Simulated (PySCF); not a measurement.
# C4H11Al: NMR shifts, electronic excitations and K edges in gas and solvents, part 2 of 2

PySCF 2.14.0. Atoms count from 0.

## Step 5: Excited states and response: PBE0/def2-SVPD

The job: settings as JSON, then the geometry in Å.

```
{"job": {"kind": "uv", "xc": "PBE0", "basis": "def2-SVPD", "dynamic": true, "nstates": 6, "ntriplets": 0}, "charge": 0, "multiplicity": 1}
C      0.262503    -0.931982     1.215503
C      0.014587     0.020862     0.044937
C     -0.464355     1.378347     0.560535
C     -1.052536    -0.580432    -0.882090
Al     1.625286     0.196385    -1.102915
H      1.010041    -0.536957     1.923830
H     -0.669456    -1.096013     1.791015
H      0.615852    -1.921071     0.880220
H      0.264970     1.844169     1.244088
H     -0.649252     2.093576    -0.257775
H     -1.412293     1.273284     1.123452
H     -2.003001    -0.732665    -0.333216
H     -0.758500    -1.567007    -1.281230
H     -1.288376     0.075762    -1.738582
H      1.949061     1.571646    -1.845948
H      2.549590    -1.079334    -1.361332
```

Level: TDDFT PBE0/def2-SVPD, vertical, gas phase, core orbitals frozen in the response.

Standard output:

```text
coarse grid: 12792 points
cycle   1  E = -400.8478008009  dE =  2.022e-02  |g| = 4.103e-01  |ddm| = 7.675e+00
cycle   2  E = -400.8205608833  dE =  2.724e-02  |g| = 5.256e-01  |ddm| = 2.054e+00
cycle   3  E = -400.8967807361  dE = -7.622e-02  |g| = 5.174e-02  |ddm| = 1.001e+00
cycle   4  E = -400.8973712350  dE = -5.905e-04  |g| = 2.371e-02  |ddm| = 1.589e-01
cycle   5  E = -400.8975047147  dE = -1.335e-04  |g| = 3.712e-03  |ddm| = 5.375e-02
cycle   6  E = -400.8975082752  dE = -3.560e-06  |g| = 4.847e-04  |ddm| = 1.543e-02
final grid: 115816 points
cycle   7  E = -400.9560191520  dE = -3.505e-05  |g| = 7.727e-03  |ddm| = 2.136e-01
cycle   8  E = -400.9560077436  dE =  1.141e-05  |g| = 1.008e-02  |ddm| = 3.511e-02
cycle   9  E = -400.9560354970  dE = -2.775e-05  |g| = 7.613e-04  |ddm| = 1.733e-02
cycle  10  E = -400.9560356330  dE = -1.361e-07  |g| = 1.815e-04  |ddm| = 2.016e-03
cycle  11  E = -400.9560356408  dE = -7.734e-09  |g| = 3.197e-05  |ddm| = 5.983e-04
cycle  12  E = -400.9560356410  dE = -2.731e-10  |g| = 8.338e-06  |ddm| = 1.921e-04
converged SCF energy = -400.9560356410

Static polarisability (au): isotropic 80.859, principal 74.127 79.704 88.746

Singlet excitations
state   eV       nm        f      main configurations
  1   4.2243    293.5   0.00162   H->L 0.99
  2   5.4002    229.6   0.00000   H-1->L 1.00
  3   6.2510    198.3   0.00005   H->L+1 0.99
  4   6.8248    181.7   0.00037   H-2->L 0.87, H-3->L 0.12
  5   6.8262    181.6   0.00329   H-3->L 0.83, H-2->L 0.13
  6   6.8974    179.8   0.10543   H->L+3 0.55, H->L+2 0.40
```

Wall time 62 s (1 thread, shared host).

Frontier orbitals and where they lie:

| orbital | eV | atoms |
| --- | --- | --- |
| HOMO−3 | -9.34 | C3 24 %, C1 22 %, C0 14 % |
| HOMO−2 | -9.33 | C2 23 %, C1 22 %, C0 20 % |
| HOMO−1 | -8.28 | Al4 38 %, H15 28 %, H14 28 % |
| HOMO | -6.94 | C1 36 %, Al4 19 %, C3 7 % |
| LUMO | -1.34 | Al4 58 %, H14 10 %, H15 10 % |
| LUMO+1 | 0.35 | Al4 43 %, C3 8 %, C0 6 % |
| LUMO+2 | 0.97 | Al4 51 %, H14 16 %, H15 15 % |

With each of the 6 states as a Gaussian band of 0.4 eV half-width at 1/e, the curve within the window shown has maxima at 293 nm (ε 66), 180 nm (ε 4,400) L/(mol cm). Beyond the last state computed it falls off for lack of states. The curve at chosen wavelengths:

(nm, ε (L/mol/cm)): (172, 2495), (179, 4400), (186, 3094), (192, 1275), (199, 264), (206, 35), (213, 4), (219, 1), (226, 0), (233, 0), (240, 0), (246, 1), (253, 4), (260, 11), (267, 22), (273, 36), (280, 51), (287, 62), (294, 66), (300, 62), (307, 52), (314, 40), (321, 29), (327, 20), (334, 12), (341, 7)

Ground-state properties from the same run:

| property | computed |
| --- | --- |
| dipole moment (D) | 0.63 |
| polarisability (Å³) | 11.98 |
| HOMO–LUMO gap (eV) | 5.59 |
| −ε(HOMO) (eV) | 6.94 |
| C6 with itself (au) | 2397 |

## Step 6: Ultraviolet spectrum: PBE0/def2-SVPD in benzene

The job, as its differences from that of step 5:

```diff
@@ -1,2 +1,2 @@
-{"job": {"kind": "uv", "xc": "PBE0", "basis": "def2-SVPD", "dynamic": true, "nstates": 6, "ntriplets": 0}, "charge": 0, "multiplicity": 1}
+{"job": {"kind": "uv", "xc": "PBE0", "basis": "def2-SVPD", "solvent": "benzene", "nstates": 6, "ntriplets": 0}, "charge": 0, "multiplicity": 1}
 C      0.262503    -0.931982     1.215503
```

With the program's defaults for keys left out, this is: TDDFT PBE0/def2-SVPD, vertical, IEF-PCM benzene (non-equilibrium linear response), core orbitals frozen in the response.

Standard output:

```text
coarse grid: 12792 points
cycle   1  E = -400.8515860070  dE =  1.692e-02  |g| = 4.061e-01  |ddm| = 7.717e+00
cycle   2  E = -400.8264212454  dE =  2.516e-02  |g| = 5.142e-01  |ddm| = 2.029e+00
cycle   3  E = -400.8996029261  dE = -7.318e-02  |g| = 4.831e-02  |ddm| = 9.787e-01
cycle   4  E = -400.9000833802  dE = -4.805e-04  |g| = 2.382e-02  |ddm| = 1.491e-01
cycle   5  E = -400.9002188176  dE = -1.354e-04  |g| = 3.134e-03  |ddm| = 5.374e-02
cycle   6  E = -400.9002212972  dE = -2.480e-06  |g| = 3.289e-04  |ddm| = 1.385e-02
final grid: 115816 points
cycle   7  E = -400.9587305573  dE = -3.525e-05  |g| = 7.689e-03  |ddm| = 2.179e-01
cycle   8  E = -400.9587200034  dE =  1.055e-05  |g| = 9.901e-03  |ddm| = 3.545e-02
cycle   9  E = -400.9587467994  dE = -2.680e-05  |g| = 7.224e-04  |ddm| = 1.716e-02
cycle  10  E = -400.9587469201  dE = -1.208e-07  |g| = 1.786e-04  |ddm| = 1.938e-03
cycle  11  E = -400.9587469277  dE = -7.562e-09  |g| = 3.006e-05  |ddm| = 5.817e-04
cycle  12  E = -400.9587469280  dE = -2.460e-10  |g| = 6.236e-06  |ddm| = 1.990e-04
converged SCF energy = -400.9587469280

Static polarisability (au): isotropic 93.174, principal 85.106 92.388 102.028

Singlet excitations
state   eV       nm        f      main configurations
  1   4.3064    287.9   0.00230   H->L 0.99
  2   5.5263    224.4   0.00000   H-1->L 0.99
  3   6.2707    197.7   0.00048   H->L+1 0.98
  4   6.8362    181.4   0.23603   H->L+2 0.48, H->L+3 0.44
  5   6.9070    179.5   0.01557   H-2->L 0.92
  6   6.9116    179.4   0.00053   H-3->L 0.97
```

It took 54 s on 1 thread, shared host.

Key values: HOMO -6.82 eV, LUMO -1.12 eV; lowest singlet 4.31 eV.

## Step 7: Excited states and response: PBE0/def2-SVPD in chloroform

The job, as its differences from that of step 6:

```diff
@@ -1,2 +1,2 @@
-{"job": {"kind": "uv", "xc": "PBE0", "basis": "def2-SVPD", "solvent": "benzene", "nstates": 6, "ntriplets": 0}, "charge": 0, "multiplicity": 1}
+{"job": {"kind": "uv", "xc": "PBE0", "basis": "def2-SVPD", "solvent": "chloroform", "nstates": 6, "ntriplets": 0}, "charge": 0, "multiplicity": 1}
 C      0.262503    -0.931982     1.215503
```

Level: TDDFT PBE0/def2-SVPD, vertical, IEF-PCM chloroform (non-equilibrium linear response), core orbitals frozen in the response.

Standard output:

```text
coarse grid: 12792 points
cycle   1  E = -400.8537981764  dE =  1.492e-02  |g| = 4.039e-01  |ddm| = 7.741e+00
cycle   2  E = -400.8300626253  dE =  2.374e-02  |g| = 5.072e-01  |ddm| = 2.017e+00
cycle   3  E = -400.9013663776  dE = -7.130e-02  |g| = 4.644e-02  |ddm| = 9.659e-01
cycle   4  E = -400.9017968885  dE = -4.305e-04  |g| = 2.382e-02  |ddm| = 1.460e-01
cycle   5  E = -400.9019324539  dE = -1.356e-04  |g| = 2.884e-03  |ddm| = 5.361e-02
cycle   6  E = -400.9019345557  dE = -2.102e-06  |g| = 2.872e-04  |ddm| = 1.318e-02
final grid: 115816 points
cycle   7  E = -400.9604425972  dE = -3.539e-05  |g| = 7.665e-03  |ddm| = 2.208e-01
cycle   8  E = -400.9604325680  dE =  1.003e-05  |g| = 9.791e-03  |ddm| = 3.570e-02
cycle   9  E = -400.9604587783  dE = -2.621e-05  |g| = 6.972e-04  |ddm| = 1.709e-02
cycle  10  E = -400.9604588899  dE = -1.116e-07  |g| = 1.782e-04  |ddm| = 1.906e-03
cycle  11  E = -400.9604588975  dE = -7.595e-09  |g| = 2.866e-05  |ddm| = 5.627e-04
cycle  12  E = -400.9604588977  dE = -2.281e-10  |g| = 5.225e-06  |ddm| = 1.996e-04
converged SCF energy = -400.9604588977

Static polarisability (au): isotropic 101.889, principal 93.116 101.466 111.085

Singlet excitations
state   eV       nm        f      main configurations
  1   4.3796    283.1   0.00225   H->L 0.99
  2   5.6535    219.3   0.00000   H-1->L 0.99
  3   6.2919    197.1   0.00230   H->L+1 0.97
  4   6.8423    181.2   0.27219   H->L+2 0.54, H->L+3 0.42
  5   6.9603    178.1   0.01271   H-2->L 0.96
  6   6.9743    177.8   0.00006   H-3->L 0.99
```

Wall time 53 s (1 thread, shared host).

In short: HOMO -6.77 eV, LUMO -1.00 eV; lowest singlet 4.38 eV.

## Step 8: K-edge absorption: BHandHLYP/def2-SVPD+aug-pcX-1+pcseg-1

The job, as its differences from that of step 7:

```diff
@@ -1,2 +1,2 @@
-{"job": {"kind": "uv", "xc": "PBE0", "basis": "def2-SVPD", "solvent": "chloroform", "nstates": 6, "ntriplets": 0}, "charge": 0, "multiplicity": 1}
+{"job": {"kind": "xas", "xc": "BHandHLYP", "basis": {"default": "aug-pcX-1", "H": "pcseg-1", "Al": "def2-SVPD"}}, "charge": 0, "multiplicity": 1}
 C      0.262503    -0.931982     1.215503
```

With the program's defaults for keys left out, this is: core-valence-separated TDA BHandHLYP/aug-pcX-1 H:pcseg-1 Al:def2-SVPD, K edges, non-relativistic, gas phase.

Standard output:

```text
coarse grid: 12792 points
cycle   1  E = -401.1618200458  dE =  1.411e-01  |g| = 3.318e-01  |ddm| = 4.172e+00
cycle   2  E = -401.1772953029  dE = -1.548e-02  |g| = 2.603e-01  |ddm| = 8.148e-01
cycle   3  E = -401.1946436989  dE = -1.735e-02  |g| = 5.214e-02  |ddm| = 3.909e-01
cycle   4  E = -401.1953279083  dE = -6.842e-04  |g| = 1.576e-02  |ddm| = 8.443e-02
cycle   5  E = -401.1953846640  dE = -5.676e-05  |g| = 2.751e-03  |ddm| = 1.979e-02
cycle   6  E = -401.1953865256  dE = -1.862e-06  |g| = 2.838e-04  |ddm| = 5.037e-03
final grid: 115816 points
cycle   7  E = -401.2474708067  dE = -5.573e-05  |g| = 3.118e-03  |ddm| = 7.811e-02
cycle   8  E = -401.2474711226  dE = -3.159e-07  |g| = 2.740e-03  |ddm| = 8.399e-03
cycle   9  E = -401.2474730453  dE = -1.923e-06  |g| = 2.956e-04  |ddm| = 3.606e-03
cycle  10  E = -401.2474730648  dE = -1.943e-08  |g| = 1.373e-04  |ddm| = 6.306e-04
cycle  11  E = -401.2474730690  dE = -4.250e-09  |g| = 1.360e-05  |ddm| = 1.476e-04
cycle  12  E = -401.2474730691  dE = -8.936e-11  |g| = 5.028e-06  |ddm| = 5.442e-05
converged SCF energy = -401.2474730691

C K edge
   eV          f      from atoms
  284.013   0.00108   C1
  284.564   0.00220   C3
  284.595   0.00403   C0
  284.624   0.00375   C2
  285.289   0.02198   C1
  285.326   0.00982   C2
  285.381   0.01101   C0
  285.585   0.01376   C3
  286.131   0.03316   C3
  286.136   0.02666   C2
  286.166   0.02383   C0
  286.183   0.02730   C0
  286.190   0.00606   C1
  286.235   0.02645   C2
  286.271   0.02981   C3
  286.546   0.00779   C1
  286.616   0.00249   C2
  286.654   0.00272   C0
  286.698   0.01038   C1
  286.812   0.00231   C3
```

Wall time 39 s (1 thread, shared host).

## Step 9: Run by run: NMR shifts

Shifts (ppm), means over like atoms, with basis size and wall time:

| run | C0 | C1 | H14 | H5 | Al4 | functions | time |
| --- | --- | --- | --- | --- | --- | --- | --- |
| PBE0/pcSseg-1 in benzene | 27.9 | 19.3 | 5.05 | 1.03 | 193.0 | 147 | 47 s |
| PBE0/pcSseg-1 in chloroform | 28.0 | 19.4 | 4.90 | 1.02 | 184.1 | 147 | 40 s |

The continuum's effect on the ground state:

| solvent | ε | polarisation energy (Eh) | μ (D) |
| --- | --- | --- | --- |
| benzene | 2.27 | -0.0028 | 0.65 |
| chloroform | 4.71 | -0.0048 | 0.66 |

## Step 10: Side by side: electronic excitations

Excitations and ground-state properties, with basis size and wall time:

| run | lowest singlet (eV) | brightest (eV) | f | gap (eV) | α (Å³) | μ (D) | functions | time |
| --- | --- | --- | --- | --- | --- | --- | --- | --- |
| PBE0/def2-SVPD | 4.22 | 6.90 | 0.105 | 5.59 | 11.98 | 0.63 | 192 | 62 s |
| PBE0/def2-SVPD in benzene | 4.31 | 6.84 | 0.236 | 5.70 | 13.81 | 0.69 | 192 | 54 s |
| PBE0/def2-SVPD in chloroform | 4.38 | 6.84 | 0.272 | 5.77 | 15.10 | 0.71 | 192 | 53 s |

The continuum's effect on the ground state:

| solvent | ε | polarisation energy (Eh) | μ (D) |
| --- | --- | --- | --- |
| benzene | 2.27 | -0.0029 | 0.69 |
| chloroform | 4.71 | -0.0049 | 0.71 |

## Step 11: Outcome

The summary covers parts 1 to 2.

| quantity | value |
| --- | --- |
| point group | C1 |
| rotational constants (main isotopes) | 4.42, 2.81, 2.74 GHz |
| 13C shifts against TMS (PBE0/pcSseg-1, benzene, means over atoms taken as alike) | 27.9, 19.3 ppm |
| 1H shifts against TMS (PBE0/pcSseg-1, benzene, means over atoms taken as alike) | 5.05, 1.03 ppm |
| 27Al shifts against AlH4- (PBE0/pcSseg-1, benzene) | 193.0 ppm |
| lowest singlet (PBE0/def2-SVPD) | 4.22 eV (294 nm), f = 0.002 |
| brightest single state of those computed | state 6, 6.90 eV, f = 0.105 |
| C K edge | first line 284.01 eV, strongest 286.13 eV (f = 0.033) |
| range of the shift of Al4 | 184.1 to 193.0 ppm |
| range of the lowest singlet | 4.22 to 4.38 eV |

In words: The optimisation took 6 steps and gained 0.121 eV; among the close pairs (by a distance rule), Al4–H15 changed most, from 1.552 to 1.596 Å. At PBE0/pcSseg-1: The widest tensor belongs to Al4: span 119 ppm, with a paramagnetic part of -505 ppm. The first singlet state (HOMO→LUMO 0.99) lies at 4.22 eV and is weak; of the 6 states computed, the strongest absorption comes from state 6 at 6.90 eV (the last computed, so partners may be missing). At the C edge the strongest single line lifts a 1s electron of C3 into several orbitals, led by LUMO+7 (weight 0.44), 2.1 eV above the first line. Absolute edge energies from this method are off by several eV; spacings are better. Across the 2 runs the shift of Al4 moves most, between 184.1 (PBE0/pcSseg-1 in chloroform) and 193.0 ppm (PBE0/pcSseg-1 in benzene). The continuum holds electrostatics alone: no hydrogen bonds to the solvent, and the gas-phase geometry is kept. The lowest singlet runs from 4.22 eV (PBE0/def2-SVPD) to 4.38 eV (PBE0/def2-SVPD in chloroform), while the orbital gap spans 5.59 to 5.77 eV. The lowest state need not be the same one in every run.
